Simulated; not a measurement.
# Molecular dynamics of V2Cu5Te6Se2, charge -1

Input:

```yaml
crystal:
  lattice:
    - [-4.123397, -2.380645, 6.907953]
    - [4.123397, -2.380645, 6.907953]
    - [0.0, 4.761289, 6.907953]
  atoms:
    - { symbol: V, position: [0.0015564, 0.0015564, 0.0015564] }
    - { symbol: Cu, position: [0.7572467, 0.2479159, 0.2479159] }
    - { symbol: Cu, position: [0.2479159, 0.7572467, 0.2479159] }
    - { symbol: Cu, position: [0.2479159, 0.2479159, 0.7572467] }
    - { symbol: Te, position: [0.1304179, 0.1304179, 0.6185243] }
    - { symbol: Te, position: [0.1304179, 0.6185243, 0.1304179] }
    - { symbol: Te, position: [0.6185243, 0.1304179, 0.1304179] }
    - { symbol: Se, position: [0.1160055, 0.1160055, 0.1160055] }
    - { symbol: V, position: [0.5015564, 0.5015564, 0.5015564] }
    - { symbol: Cu, position: [0.7479159, 0.2572467, 0.7479159] }
    - { symbol: Cu, position: [0.7479159, 0.7479159, 0.2572467] }
    - { symbol: Te, position: [0.6304179, 0.6304179, 0.1185243] }
    - { symbol: Te, position: [0.6304179, 0.1185243, 0.6304179] }
    - { symbol: Te, position: [0.1185243, 0.6304179, 0.6304179] }
    - { symbol: Se, position: [0.6160055, 0.6160055, 0.6160055] }
total_charge: -1
basis:
  ecutwfc: 420.0
kpoints:
  mp_grid: { grid: [1, 1, 1] }
hamiltonian:
  xc: pbe
scf:
  occupations: { method: fermi_dirac, width: 0.05 }
  lower_state_search: "off"
md:
  timestep: 3
  n_steps: 100
  ensemble: nvt_nose_hoover
  temperature: 500.0
  initial_velocities: maxwell_boltzmann
  seed: 984075
  nose_hoover: { tau: 50.0, chain_length: 5 }
```

Launched with:

```bash
$ dft run input.yaml --threads 1 --pin off --max-ram 3072MiB --backend cpu --events-out ev --progress --plain --runs-dir out
```

It starts from an unrelaxed structure (largest force component 1.42 eV/Å).

Output, in part (step lines):

```
md step     0: t =     0.00 fs  T =   500.0 K  F+E_penalty+E_count = -91759.89042276 eV  E_kin = 0.904820 eV  conserved = -91758.98560277 eV  (22 SCF iters)
md step     1: t =     3.00 fs  T =   488.3 K  F+E_penalty+E_count = -91759.86919216 eV  E_kin = 0.883719 eV  conserved = -91758.98549214 eV  (14 SCF iters)
md step     2: t =     6.00 fs  T =   474.4 K  F+E_penalty+E_count = -91759.84367269 eV  E_kin = 0.858483 eV  conserved = -91758.98537625 eV  (13 SCF iters)
md step     3: t =     9.00 fs  T =   459.3 K  F+E_penalty+E_count = -91759.81568397 eV  E_kin = 0.831089 eV  conserved = -91758.98525867 eV  (13 SCF iters)
md step     4: t =    12.00 fs  T =   444.0 K  F+E_penalty+E_count = -91759.78709797 eV  E_kin = 0.803568 eV  conserved = -91758.98514249 eV  (13 SCF iters)
md step     5: t =    15.00 fs  T =   429.9 K  F+E_penalty+E_count = -91759.75977548 eV  E_kin = 0.777927 eV  conserved = -91758.98503220 eV  (5 SCF iters)
md step     6: t =    18.00 fs  T =   417.8 K  F+E_penalty+E_count = -91759.73549840 eV  E_kin = 0.756082 eV  conserved = -91758.98493256 eV  (6 SCF iters)
md step     7: t =    21.00 fs  T =   408.8 K  F+E_penalty+E_count = -91759.71588540 eV  E_kin = 0.739769 eV  conserved = -91758.98484938 eV  (5 SCF iters)
[... lines left out ...]
md step   100: t =   300.00 fs  T =   567.0 K  F+E_penalty+E_count = -91760.04984589 eV  E_kin = 1.026122 eV  conserved = -91758.98507895 eV  (14 SCF iters)
```

The steps, from the saved trajectory:

```
time (fs)  T (K)  potential energy less start (eV)  conserved less start (meV/atom)
      0.0    500                             0.000                             0.00
      9.0    459                             0.075                             0.02
     18.0    418                             0.155                             0.04
     27.0    403                             0.195                             0.06
     36.0    428                             0.172                             0.04
     45.0    480                             0.118                             0.00
     54.0    513                             0.110                            -0.03
     63.0    498                             0.202                             0.01
     72.0    471                             0.329                             0.09
     81.0    511                             0.354                             0.10
     90.0    629                             0.271                             0.02
     99.0    733                             0.233                            -0.02
    108.0    734                             0.349                             0.04
    117.0    666                             0.536                             0.12
    126.0    619                             0.644                             0.13
    135.0    619                             0.645                             0.09
    144.0    614                             0.639                             0.04
    153.0    553                             0.726                             0.06
    162.0    461                             0.873                             0.13
    171.0    405                             0.963                             0.16
    180.0    418                             0.938                             0.15
    189.0    483                             0.827                             0.13
    198.0    572                             0.675                             0.12
    207.0    667                             0.502                             0.11
    216.0    753                             0.318                             0.10
    225.0    808                             0.142                             0.07
    234.0    805                             0.017                             0.04
    243.0    734                            -0.019                             0.03
    252.0    634                             0.018                             0.06
    261.0    557                             0.058                             0.08
    270.0    528                             0.046                             0.07
    279.0    539                            -0.017                             0.05
    288.0    559                            -0.091                             0.03
    297.0    567                            -0.146                             0.03
```

The run went to its last step. The conserved energy stayed within 0.16 meV per atom of its start (net change 0.035 meV per atom), so the integration is sound. The mean temperature of the second half is 18 % above the set value. A run of 0.3 ps of so small a system gives no equilibrium averages. Limits of this set-up: coarse k mesh, magnetic elements without spin, charged cell in a uniform background, uncorrected.

Mean squared displacements from the first frame to the last, about the centre of mass: V 0.03 Å², Cu 0.18 Å², Te 0.32 Å², Se 0.08 Å².

Last frame:

```xyz
15
Lattice="-4.1234 -2.3806 6.9080 4.1234 -2.3806 6.9080 0.0000 4.7613 6.9080" Properties=species:S:1:pos:R:3
V 0.151 -0.008 0.015
Cu -2.336 -0.776 8.668
Cu 1.672 -1.380 8.485
Cu 0.319 2.454 8.847
Te 0.812 2.368 6.375
Te 2.122 -1.651 5.968
Te -2.131 -0.748 6.116
Se -0.084 0.093 2.229
V -0.176 -0.079 10.319
Cu -1.989 1.567 11.929
Cu -0.116 -2.472 11.926
Te -0.538 -2.405 9.511
Te -2.034 1.526 9.561
Te 2.127 0.703 9.758
Se -0.137 -0.156 12.493
```

Run time: 6.8 min on 1 thread of Arm Neoverse V2, with other jobs on the host, peak memory 0.65 GiB.
